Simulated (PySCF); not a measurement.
# C2H6AlBrO: core binding energies at several levels of theory

Aim: compute the core binding energies of C2H6AlBrO (`C[O][Al]([CH3])[Br]`) at several levels, and see how far they spread and what each costs.

The runs use PySCF 2.14.0, with density-fitted response routines of our own; the level of theory stands in each step. All values are computed, except where a source is named. Atoms count from 0, in the outputs and in this text.

## Step 1: The starting structure

11 atoms, charge 0, multiplicity 1; geometry from: GFN2-xTB. The atoms were then displaced at random by about 0.01 Å, so the start is not that level's minimum.

Bonds of the start (Å): C0–O1 1.43, O1–Al2 1.66, Al2–C3 1.93, Al2–Br4 2.26, C0–H5 1.10, C0–H6 1.08, C0–H7 1.07, C3–H8 1.12, C3–H9 1.11, C3–H10 1.09.

## Step 2: Optimising the geometry at PBE0-D3(BJ)/def2-SVP

Job settings and geometry (Å):

```
{"job": {"xc": "PBE0", "basis": "def2-SVP", "d3": "d3bj", "grid": 1, "shake": 0.01, "kind": "geom"}, "charge": 0, "multiplicity": 1}
C      2.229030    -0.586430    -0.052900
O      0.983100     0.086900     0.153320
Al    -0.494080     0.805240     0.381880
C     -2.172230    -0.132560     0.170180
Br    -0.439810     2.977210     0.999810
H      2.914900     0.127340    -0.529370
H      2.067480    -1.426800    -0.707650
H      2.632390    -0.894250     0.892150
H     -2.491160    -0.670680     1.098690
H     -3.018800     0.561280    -0.033640
H     -2.172690    -0.873070    -0.623440
```

Run with:

```bash
$ OMP_NUM_THREADS=1 python probes_run.py task.json out
```

One launch serves the whole session: the jobs run in the order shown.

What it wrote:

```text
step   0  E = -2970.65955661  max force = 0.040513
step   1  E = -2970.66402352  max force = 0.005187
step   2  E = -2970.66433633  max force = 0.003258
step   3  E = -2970.66451015  max force = 0.003553
step   4  E = -2970.66490643  max force = 0.005677
step   5  E = -2970.66543715  max force = 0.005287
step   6  E = -2970.66605295  max force = 0.003645
step   7  E = -2970.66634749  max force = 0.001563
step   8  E = -2970.66657999  max force = 0.001536
step   9  E = -2970.66659645  max force = 0.001521
step  10  E = -2970.66662522  max force = 0.000719
step  11  E = -2970.66663390  max force = 0.001067
step  12  E = -2970.66664321  max force = 0.001188
step  13  E = -2970.66666817  max force = 0.000883
step  14  E = -2970.66668546  max force = 0.000646
step  15  E = -2970.66670807  max force = 0.001021
step  16  E = -2970.66672954  max force = 0.000981
step  17  E = -2970.66675037  max force = 0.000761
step  18  E = -2970.66676814  max force = 0.000588
step  19  E = -2970.66678258  max force = 0.000562
step  20  E = -2970.66679574  max force = 0.000604
step  21  E = -2970.66680173  max force = 0.000376
optimisation converged
```

Wall time 2.6 min (1 thread of Arm Neoverse V1, shared host); peak memory 0.5 GiB.

The steps of the relaxation:

```
step  energy from step 0 (eV)  largest force component (eV/Å)
   0                   0.0000                          2.0833
   1                  -0.1216                          0.2667
   2                  -0.1301                          0.1675
   3                  -0.1348                          0.1827
   4                  -0.1456                          0.2919
   5                  -0.1600                          0.2719
   6                  -0.1768                          0.1874
   7                  -0.1848                          0.0804
   8                  -0.1911                          0.0790
   9                  -0.1916                          0.0782
  10                  -0.1923                          0.0370
  11                  -0.1926                          0.0549
  12                  -0.1928                          0.0611
  13                  -0.1935                          0.0454
  14                  -0.1940                          0.0332
  15                  -0.1946                          0.0525
  16                  -0.1952                          0.0504
  17                  -0.1958                          0.0391
  18                  -0.1962                          0.0302
  19                  -0.1966                          0.0289
  20                  -0.1970                          0.0311
  21                  -0.1971                          0.0193
```

Distances of close pairs at the start and the end, largest changes first:

```
  bond  before (Å)  after (Å)  change (Å)
 C0–O1       1.431      1.390      -0.042
 C0–H7       1.073      1.105      +0.032
O1–Al2       1.658      1.689      +0.030
 C0–H6       1.078      1.103      +0.026
 C3–H8       1.120      1.103      -0.017
C3–H10       1.085      1.100      +0.015
 C3–H9       1.113      1.101      -0.012
 C0–H5       1.099      1.105      +0.007
```

The final coordinates are the input of the step that follows.

```
                         at the end point                value
  point group (found at 0.08 Å tolerance)                   C1
rotational constants (GHz, main isotopes)  2.812, 1.546, 1.010
                        dipole moment (D)                 1.21
```

## Step 3: Core holes by ΔSCF: SCAN, X2C

Job settings and geometry (Å):

```
{"job": {"kind": "xps"}, "charge": 0, "multiplicity": 1}
C      2.263291    -0.040941    -0.053299
O      0.902095    -0.319881    -0.044849
Al    -0.567938     0.397032     0.375864
C     -2.248553    -0.523992     0.132770
Br    -0.505018     2.494653     1.225441
H      2.475633     1.034197    -0.197931
H      2.758202    -0.598253    -0.866559
H      2.741711    -0.347117     0.894108
H     -2.588842    -0.961516     1.085943
H     -3.031674     0.176265    -0.197781
H     -2.162937    -1.337619    -0.602535
```

Level: delta-SCF UKS SCAN, pcX-2 on the ionised atom, pcseg-1 elsewhere, spin-free X2C.

What it wrote:

```text
ground state, core basis on atom 0 (C), 148 functions
  cycle   1  E = -2996.46486398  |g| = 8.17e-01
  cycle   2  E = -2995.93972992  |g| = 1.74e+00
  cycle   3  E = -2996.59180668  |g| = 2.92e-01
  cycle   4  E = -2996.61235943  |g| = 7.29e-02
  cycle   5  E = -2996.61372857  |g| = 2.25e-02
  cycle   6  E = -2996.61387512  |g| = 4.80e-03
  cycle   7  E = -2996.61387883  |g| = 2.16e-03
  cycle   8  E = -2996.61388596  |g| = 4.11e-04
  E(ground) = -2996.79583544 Eh
hole in C 1s of atom 0
  cycle   1  E = -2985.32357682  |g| = 1.49e+00
  cycle   2  E = -2982.87545517  |g| = 2.41e+00
  cycle   3  E = -2985.44510623  |g| = 9.45e-01
  cycle   4  E = -2985.78874656  |g| = 4.74e-01
  cycle   5  E = -2985.86663429  |g| = 1.17e-01
  cycle   6  E = -2985.87115722  |g| = 3.85e-02
  cycle   7  E = -2985.87184132  |g| = 1.34e-02
  cycle   8  E = -2985.87194649  |g| = 4.33e-03
  cycle   9  E = -2985.87196204  |g| = 1.95e-03
  cycle  10  E = -2985.87196127  |g| = 1.26e-03
  cycle  11  E = -2985.87196332  |g| = 2.94e-04
  E(ion) = -2986.05359962 Eh   <S^2> = 0.7710   hole on atom = 1.000   binding energy = 292.311 eV
ground state, core basis on atom 1 (O), 148 functions
  cycle   1  E = -2996.64540806  |g| = 1.03e-01
  cycle   2  E = -2996.64396419  |g| = 1.02e-01
  cycle   3  E = -2996.64522191  |g| = 6.11e-02
  cycle   4  E = -2996.64587399  |g| = 5.34e-03
  cycle   5  E = -2996.64587991  |g| = 1.07e-03
  cycle   6  E = -2996.64588032  |g| = 1.01e-04
  E(ground) = -2996.82597647 Eh
hole in O 1s of atom 1
  cycle   1  E = -2976.05464186  |g| = 2.23e+00
  cycle   2  E = -2975.52514751  |g| = 2.24e+00
  cycle   3  E = -2976.81924564  |g| = 4.19e-01
  cycle   4  E = -2976.85835067  |g| = 2.02e-01
  cycle   5  E = -2976.88546938  |g| = 4.93e-02
  cycle   6  E = -2976.88701724  |g| = 1.08e-02
  cycle   7  E = -2976.88707206  |g| = 5.42e-03
  cycle   8  E = -2976.88708933  |g| = 1.23e-03
  cycle   9  E = -2976.88708897  |g| = 3.93e-04
  E(ion) = -2977.06827633 Eh   <S^2> = 0.7620   hole on atom = 1.000   binding energy = 537.634 eV
ground state, core basis on atom 2 (Al), 159 functions
  cycle   1  E = -2996.68716098  |g| = 2.51e-01
  cycle   2  E = -2996.68468579  |g| = 1.42e-01
  cycle   3  E = -2996.68359822  |g| = 1.56e-01
  cycle   4  E = -2996.68824179  |g| = 1.60e-02
  cycle   5  E = -2996.68828320  |g| = 2.67e-03
  cycle   6  E = -2996.68829051  |g| = 3.71e-04
  E(ground) = -2996.83674508 Eh
hole in Al 1s of atom 2
  cycle   1  E = -2938.08212460  |g| = 3.98e+00
  cycle   2  E = -2937.84598853  |g| = 2.20e+00
  cycle   3  E = -2938.48379127  |g| = 9.37e-01
  cycle   4  E = -2939.00324828  |g| = 4.18e-01
  cycle   5  E = -2939.04471346  |g| = 2.80e-01
  cycle   6  E = -2939.08245195  |g| = 5.12e-02
  cycle   7  E = -2939.08354927  |g| = 1.80e-02
  cycle   8  E = -2939.08375607  |g| = 6.75e-03
  cycle   9  E = -2939.08378049  |g| = 1.57e-03
  cycle  10  E = -2939.08378299  |g| = 3.87e-04
  E(ion) = -2939.23317931 Eh   <S^2> = 0.7521   hole on atom = 1.000   binding energy = 1567.473 eV
hole in Al 2p of atom 2
  cycle   1  E = -2993.41959929  |g| = 1.08e+00
  cycle   2  E = -2993.08670772  |g| = 1.17e+00
  cycle   3  E = -2993.58548295  |g| = 4.11e-01
  cycle   4  E = -2993.69210652  |g| = 1.31e-01
  cycle   5  E = -2993.69230975  |g| = 1.15e-01
  cycle   6  E = -2993.69863185  |g| = 2.30e-02
  cycle   7  E = -2993.69884506  |g| = 9.90e-03
  cycle   8  E = -2993.69890559  |g| = 2.36e-03
  cycle   9  E = -2993.69890914  |g| = 4.45e-04
  E(ion) = -2993.85264086 Eh   <S^2> = 0.7541   hole on atom = 1.003   binding energy = 81.202 eV
  2p3/2 = 80.802 eV   2p1/2 = 81.329 eV
ground state, core basis on atom 3 (C), 148 functions
  cycle   1  E = -2996.61313214  |g| = 6.07e-02
  cycle   2  E = -2996.61295863  |g| = 3.88e-02
  cycle   3  E = -2996.61303550  |g| = 3.52e-02
  cycle   4  E = -2996.61327468  |g| = 6.58e-03
  cycle   5  E = -2996.61328638  |g| = 6.98e-04
  cycle   6  E = -2996.61328364  |g| = 2.18e-04
  E(ground) = -2996.79619622 Eh
hole in C 1s of atom 3
  cycle   1  E = -2985.38399404  |g| = 1.50e+00
  cycle   2  E = -2984.87587664  |g| = 1.69e+00
  cycle   3  E = -2985.91211351  |g| = 3.07e-01
  cycle   4  E = -2985.93862567  |g| = 1.70e-01
  cycle   5  E = -2985.95193539  |g| = 5.93e-02
  cycle   6  E = -2985.95292287  |g| = 2.62e-02
  cycle   7  E = -2985.95328295  |g| = 5.85e-03
  cycle   8  E = -2985.95330517  |g| = 1.29e-03
  cycle   9  E = -2985.95330520  |g| = 5.53e-04
  cycle  10  E = -2985.95330487  |g| = 1.67e-04
  E(ion) = -2986.13393135 Eh   <S^2> = 0.7668   hole on atom = 1.000   binding energy = 290.135 eV
```

Run time: 29 s. Hardware: 1 thread of Arm Neoverse V1, shared host; peak memory 0.49 GiB.

The holes in one table. −ε is the ground-state orbital energy:

```
       hole  stands for                   environment  ΔSCF (eV; 2p as the shell's mean)  −ε (eV)   ⟨S²⟩
  C1s on C0          C0     methyl carbon bonded to O                             292.31    274.9  0.771
  O1s on O1          O1        oxygen bonded to C, Al                             537.63    516.3  0.762
Al1s on Al2         Al2  aluminium bonded to C, Br, O                            1567.47   1518.7  0.752
Al2p on Al2         Al2  aluminium bonded to C, Br, O                              80.98     71.2  0.754
  C1s on C3          C3    methyl carbon bonded to Al                             290.14    273.2  0.767
```

With the spin-orbit splitting: Al2 2p3/2 80.80, 2p1/2 81.33 eV. The table gives each 2p level as the mean over the whole 2p shell (two parts 2p3/2, one part 2p1/2), which differs a little from the single hole in the log.

## Step 4: Core-electron binding energies: B3LYP, X2C

Settings changed since step 3:

```diff
@@ -1,2 +1,2 @@
-{"job": {"kind": "xps"}, "charge": 0, "multiplicity": 1}
+{"job": {"kind": "xps", "xc": "B3LYP"}, "charge": 0, "multiplicity": 1}
 C      2.263291    -0.040941    -0.053299
```

With the program's defaults for keys left out, this is: delta-SCF UKS B3LYP, pcX-2 on the ionised atom, pcseg-1 elsewhere, spin-free X2C.

What it wrote:

```text
ground state, core basis on atom 0 (C), 148 functions
  cycle   1  E = -2996.64470696  |g| = 7.92e-01
  cycle   2  E = -2996.29437474  |g| = 1.52e+00
  cycle   3  E = -2996.76968307  |g| = 1.95e-01
  cycle   4  E = -2996.77838568  |g| = 5.71e-02
  cycle   5  E = -2996.77919955  |g| = 1.38e-02
  cycle   6  E = -2996.77924849  |g| = 3.31e-03
  cycle   7  E = -2996.77925322  |g| = 8.46e-04
  cycle   8  E = -2996.77924995  |g| = 1.38e-04
  E(ground) = -2996.78092416 Eh
hole in C 1s of atom 0
  cycle   1  E = -2985.49249553  |g| = 1.50e+00
  cycle   2  E = -2983.81371166  |g| = 2.26e+00
  cycle   3  E = -2985.86442847  |g| = 6.01e-01
  cycle   4  E = -2985.97784769  |g| = 3.95e-01
  cycle   5  E = -2986.03263527  |g| = 7.58e-02
  cycle   6  E = -2986.03470939  |g| = 2.26e-02
  cycle   7  E = -2986.03492515  |g| = 7.16e-03
  cycle   8  E = -2986.03495608  |g| = 2.06e-03
  cycle   9  E = -2986.03495830  |g| = 8.31e-04
  cycle  10  E = -2986.03495918  |g| = 4.63e-04
  E(ion) = -2986.03662860 Eh   <S^2> = 0.7607   hole on atom = 1.000   binding energy = 292.367 eV
ground state, core basis on atom 1 (O), 148 functions
  cycle   1  E = -2996.80953440  |g| = 6.96e-02
  cycle   2  E = -2996.80920349  |g| = 5.45e-02
  cycle   3  E = -2996.80946746  |g| = 3.82e-02
  cycle   4  E = -2996.80971579  |g| = 2.48e-03
  cycle   5  E = -2996.80971668  |g| = 4.93e-04
  E(ground) = -2996.81165417 Eh
hole in O 1s of atom 1
  cycle   1  E = -2976.23362848  |g| = 2.24e+00
  cycle   2  E = -2975.86181925  |g| = 2.18e+00
  cycle   3  E = -2977.02576189  |g| = 3.19e-01
  cycle   4  E = -2977.05112451  |g| = 1.25e-01
  cycle   5  E = -2977.06068493  |g| = 2.66e-02
  cycle   6  E = -2977.06108390  |g| = 3.91e-03
  cycle   7  E = -2977.06108791  |g| = 1.64e-03
  cycle   8  E = -2977.06108801  |g| = 4.74e-04
  E(ion) = -2977.06305039 Eh   <S^2> = 0.7568   hole on atom = 1.000   binding energy = 537.387 eV
ground state, core basis on atom 2 (Al), 159 functions
  cycle   1  E = -2996.82670184  |g| = 1.44e-01
  cycle   2  E = -2996.82619198  |g| = 7.76e-02
  cycle   3  E = -2996.82628090  |g| = 7.01e-02
  cycle   4  E = -2996.82718140  |g| = 1.01e-02
  cycle   5  E = -2996.82719792  |g| = 1.43e-03
  cycle   6  E = -2996.82719963  |g| = 9.85e-05
  E(ground) = -2996.83057579 Eh
hole in Al 1s of atom 2
  cycle   1  E = -2938.24755548  |g| = 4.02e+00
  cycle   2  E = -2938.22034528  |g| = 2.10e+00
  cycle   3  E = -2938.83469511  |g| = 8.20e-01
  cycle   4  E = -2939.20084997  |g| = 3.64e-01
  cycle   5  E = -2939.24891631  |g| = 1.82e-01
  cycle   6  E = -2939.26373756  |g| = 3.18e-02
  cycle   7  E = -2939.26417639  |g| = 8.96e-03
  cycle   8  E = -2939.26422637  |g| = 2.46e-03
  cycle   9  E = -2939.26422826  |g| = 3.66e-04
  E(ion) = -2939.26760925 Eh   <S^2> = 0.7519   hole on atom = 1.000   binding energy = 1566.368 eV
hole in Al 2p of atom 2
  cycle   1  E = -2993.56533618  |g| = 1.09e+00
  cycle   2  E = -2993.38198141  |g| = 1.05e+00
  cycle   3  E = -2993.77055020  |g| = 3.35e-01
  cycle   4  E = -2993.83959439  |g| = 8.73e-02
  cycle   5  E = -2993.84045022  |g| = 7.12e-02
  cycle   6  E = -2993.84275373  |g| = 8.88e-03
  cycle   7  E = -2993.84278884  |g| = 2.97e-03
  cycle   8  E = -2993.84279543  |g| = 6.26e-04
  cycle   9  E = -2993.84279377  |g| = 1.96e-04
  E(ion) = -2993.84615679 Eh   <S^2> = 0.7531   hole on atom = 1.003   binding energy = 81.210 eV
  2p3/2 = 80.947 eV   2p1/2 = 81.395 eV
ground state, core basis on atom 3 (C), 148 functions
  cycle   1  E = -2996.77879130  |g| = 4.61e-02
  cycle   2  E = -2996.77870234  |g| = 3.15e-02
  cycle   3  E = -2996.77882745  |g| = 2.21e-02
  cycle   4  E = -2996.77892122  |g| = 4.27e-03
  cycle   5  E = -2996.77892593  |g| = 5.68e-04
  cycle   6  E = -2996.77892657  |g| = 1.50e-04
  E(ground) = -2996.78078589 Eh
hole in C 1s of atom 3
  cycle   1  E = -2985.55050069  |g| = 1.51e+00
  cycle   2  E = -2985.13658568  |g| = 1.65e+00
  cycle   3  E = -2986.08650133  |g| = 2.47e-01
  cycle   4  E = -2986.10773155  |g| = 1.02e-01
  cycle   5  E = -2986.11269853  |g| = 3.16e-02
  cycle   6  E = -2986.11302145  |g| = 1.26e-02
  cycle   7  E = -2986.11310363  |g| = 2.12e-03
  cycle   8  E = -2986.11310618  |g| = 6.96e-04
  cycle   9  E = -2986.11310797  |g| = 2.67e-04
  E(ion) = -2986.11489714 Eh   <S^2> = 0.7596   hole on atom = 1.000   binding energy = 290.234 eV
```

Run time: 48 s. Hardware: 1 thread of Arm Neoverse V1, shared host; peak memory 0.69 GiB.

The holes in one table. −ε is the ground-state orbital energy:

```
       hole  stands for                   environment  ΔSCF (eV; 2p as the shell's mean)  −ε (eV)   ⟨S²⟩
  C1s on C0          C0     methyl carbon bonded to O                             292.37    278.2  0.761
  O1s on O1          O1        oxygen bonded to C, Al                             537.39    520.5  0.757
Al1s on Al2         Al2  aluminium bonded to C, Br, O                            1566.37   1527.8  0.752
Al2p on Al2         Al2  aluminium bonded to C, Br, O                              81.10     73.4  0.753
  C1s on C3          C3    methyl carbon bonded to Al                             290.23    276.6  0.760
```

With the spin-orbit splitting: Al2 2p3/2 80.95, 2p1/2 81.39 eV. The table gives each 2p level as the mean over the whole 2p shell (two parts 2p3/2, one part 2p1/2), which differs a little from the single hole in the log.

## Step 5: X-ray photoelectron lines: PBE0, X2C

Settings changed since step 4:

```diff
@@ -1,2 +1,2 @@
-{"job": {"kind": "xps", "xc": "B3LYP"}, "charge": 0, "multiplicity": 1}
+{"job": {"kind": "xps", "xc": "PBE0"}, "charge": 0, "multiplicity": 1}
 C      2.263291    -0.040941    -0.053299
```

Level: delta-SCF UKS PBE0, pcX-2 on the ionised atom, pcseg-1 elsewhere, spin-free X2C.

What it wrote:

```text
ground state, core basis on atom 0 (C), 148 functions
  cycle   1  E = -2996.01260095  |g| = 7.15e-01
  cycle   2  E = -2995.81037599  |g| = 1.23e+00
  cycle   3  E = -2996.11650581  |g| = 1.45e-01
  cycle   4  E = -2996.12122945  |g| = 3.99e-02
  cycle   5  E = -2996.12163160  |g| = 9.22e-03
  cycle   6  E = -2996.12165104  |g| = 2.09e-03
  cycle   7  E = -2996.12165304  |g| = 5.34e-04
  cycle   8  E = -2996.12165203  |g| = 8.93e-05
  E(ground) = -2996.12272661 Eh
hole in C 1s of atom 0
  cycle   1  E = -2984.85836395  |g| = 1.50e+00
  cycle   2  E = -2983.93332485  |g| = 1.92e+00
  cycle   3  E = -2985.32445842  |g| = 3.96e-01
  cycle   4  E = -2985.37521670  |g| = 2.45e-01
  cycle   5  E = -2985.39816547  |g| = 5.94e-02
  cycle   6  E = -2985.39944819  |g| = 1.54e-02
  cycle   7  E = -2985.39955225  |g| = 4.85e-03
  cycle   8  E = -2985.39956993  |g| = 1.65e-03
  cycle   9  E = -2985.39957299  |g| = 6.74e-04
  cycle  10  E = -2985.39957273  |g| = 2.64e-04
  E(ion) = -2985.40067575 Eh   <S^2> = 0.7642   hole on atom = 1.000   binding energy = 291.762 eV
ground state, core basis on atom 1 (O), 148 functions
  cycle   1  E = -2996.15278015  |g| = 9.22e-02
  cycle   2  E = -2996.15255737  |g| = 4.80e-02
  cycle   3  E = -2996.15257509  |g| = 4.77e-02
  cycle   4  E = -2996.15295771  |g| = 2.85e-03
  cycle   5  E = -2996.15295919  |g| = 4.57e-04
  E(ground) = -2996.15425077 Eh
hole in O 1s of atom 1
  cycle   1  E = -2975.59130498  |g| = 2.24e+00
  cycle   2  E = -2975.35429267  |g| = 2.06e+00
  cycle   3  E = -2976.39358486  |g| = 2.90e-01
  cycle   4  E = -2976.41631830  |g| = 9.46e-02
  cycle   5  E = -2976.42152076  |g| = 2.18e-02
  cycle   6  E = -2976.42178775  |g| = 3.04e-03
  cycle   7  E = -2976.42179105  |g| = 1.36e-03
  cycle   8  E = -2976.42179282  |g| = 3.81e-04
  E(ion) = -2976.42316380 Eh   <S^2> = 0.7581   hole on atom = 1.000   binding energy = 536.910 eV
ground state, core basis on atom 2 (Al), 159 functions
  cycle   1  E = -2996.16967589  |g| = 1.84e-01
  cycle   2  E = -2996.16900002  |g| = 8.45e-02
  cycle   3  E = -2996.16888276  |g| = 8.62e-02
  cycle   4  E = -2996.17026482  |g| = 6.97e-03
  cycle   5  E = -2996.17027155  |g| = 9.40e-04
  cycle   6  E = -2996.17027251  |g| = 1.11e-04
  E(ground) = -2996.17293243 Eh
hole in Al 1s of atom 2
  cycle   1  E = -2937.61885121  |g| = 4.02e+00
  cycle   2  E = -2937.79601167  |g| = 1.94e+00
  cycle   3  E = -2938.31053215  |g| = 7.22e-01
  cycle   4  E = -2938.59181488  |g| = 3.03e-01
  cycle   5  E = -2938.62766671  |g| = 1.36e-01
  cycle   6  E = -2938.63583653  |g| = 2.28e-02
  cycle   7  E = -2938.63606973  |g| = 6.03e-03
  cycle   8  E = -2938.63609216  |g| = 1.63e-03
  cycle   9  E = -2938.63609383  |g| = 2.93e-04
  E(ion) = -2938.63875297 Eh   <S^2> = 0.7520   hole on atom = 1.000   binding energy = 1565.585 eV
hole in Al 2p of atom 2
  cycle   1  E = -2992.91871903  |g| = 1.08e+00
  cycle   2  E = -2992.82684709  |g| = 9.51e-01
  cycle   3  E = -2993.13982192  |g| = 2.96e-01
  cycle   4  E = -2993.19332728  |g| = 7.28e-02
  cycle   5  E = -2993.19407854  |g| = 5.66e-02
  cycle   6  E = -2993.19553261  |g| = 6.56e-03
  cycle   7  E = -2993.19555410  |g| = 2.16e-03
  cycle   8  E = -2993.19555658  |g| = 6.53e-04
  cycle   9  E = -2993.19555792  |g| = 2.43e-04
  E(ion) = -2993.19819742 Eh   <S^2> = 0.7542   hole on atom = 1.003   binding energy = 80.947 eV
  2p3/2 = 80.682 eV   2p1/2 = 81.129 eV
ground state, core basis on atom 3 (C), 148 functions
  cycle   1  E = -2996.12125011  |g| = 6.02e-02
  cycle   2  E = -2996.12121309  |g| = 2.60e-02
  cycle   3  E = -2996.12121351  |g| = 2.65e-02
  cycle   4  E = -2996.12135182  |g| = 3.22e-03
  cycle   5  E = -2996.12135480  |g| = 3.95e-04
  E(ground) = -2996.12259576 Eh
hole in C 1s of atom 3
  cycle   1  E = -2984.91187144  |g| = 1.51e+00
  cycle   2  E = -2984.63372619  |g| = 1.53e+00
  cycle   3  E = -2985.45209209  |g| = 2.29e-01
  cycle   4  E = -2985.47159994  |g| = 7.83e-02
  cycle   5  E = -2985.47443637  |g| = 2.62e-02
  cycle   6  E = -2985.47467557  |g| = 9.27e-03
  cycle   7  E = -2985.47472452  |g| = 2.11e-03
  cycle   8  E = -2985.47472852  |g| = 7.07e-04
  cycle   9  E = -2985.47472887  |g| = 2.35e-04
  E(ion) = -2985.47587249 Eh   <S^2> = 0.7627   hole on atom = 1.000   binding energy = 289.712 eV
```

Wall time 45 s (1 thread of Arm Neoverse V1, shared host); peak memory 0.68 GiB.

Binding energies by hole, beside the orbital energy of the ground state; the difference holds orbital relaxation and, for a density functional, its self-interaction error:

```
       hole  stands for                   environment  ΔSCF (eV; 2p as the shell's mean)  −ε (eV)   ⟨S²⟩
  C1s on C0          C0     methyl carbon bonded to O                             291.76    279.5  0.764
  O1s on O1          O1        oxygen bonded to C, Al                             536.91    522.7  0.758
Al1s on Al2         Al2  aluminium bonded to C, Br, O                            1565.58   1531.3  0.752
Al2p on Al2         Al2  aluminium bonded to C, Br, O                              80.83     74.1  0.754
  C1s on C3          C3    methyl carbon bonded to Al                             289.71    278.0  0.763
```

With the spin-orbit splitting: Al2 2p3/2 80.68, 2p1/2 81.13 eV. The table gives each 2p level as the mean over the whole 2p shell (two parts 2p3/2, one part 2p1/2), which differs a little from the single hole in the log.

(Continued in part 2 of 3.)
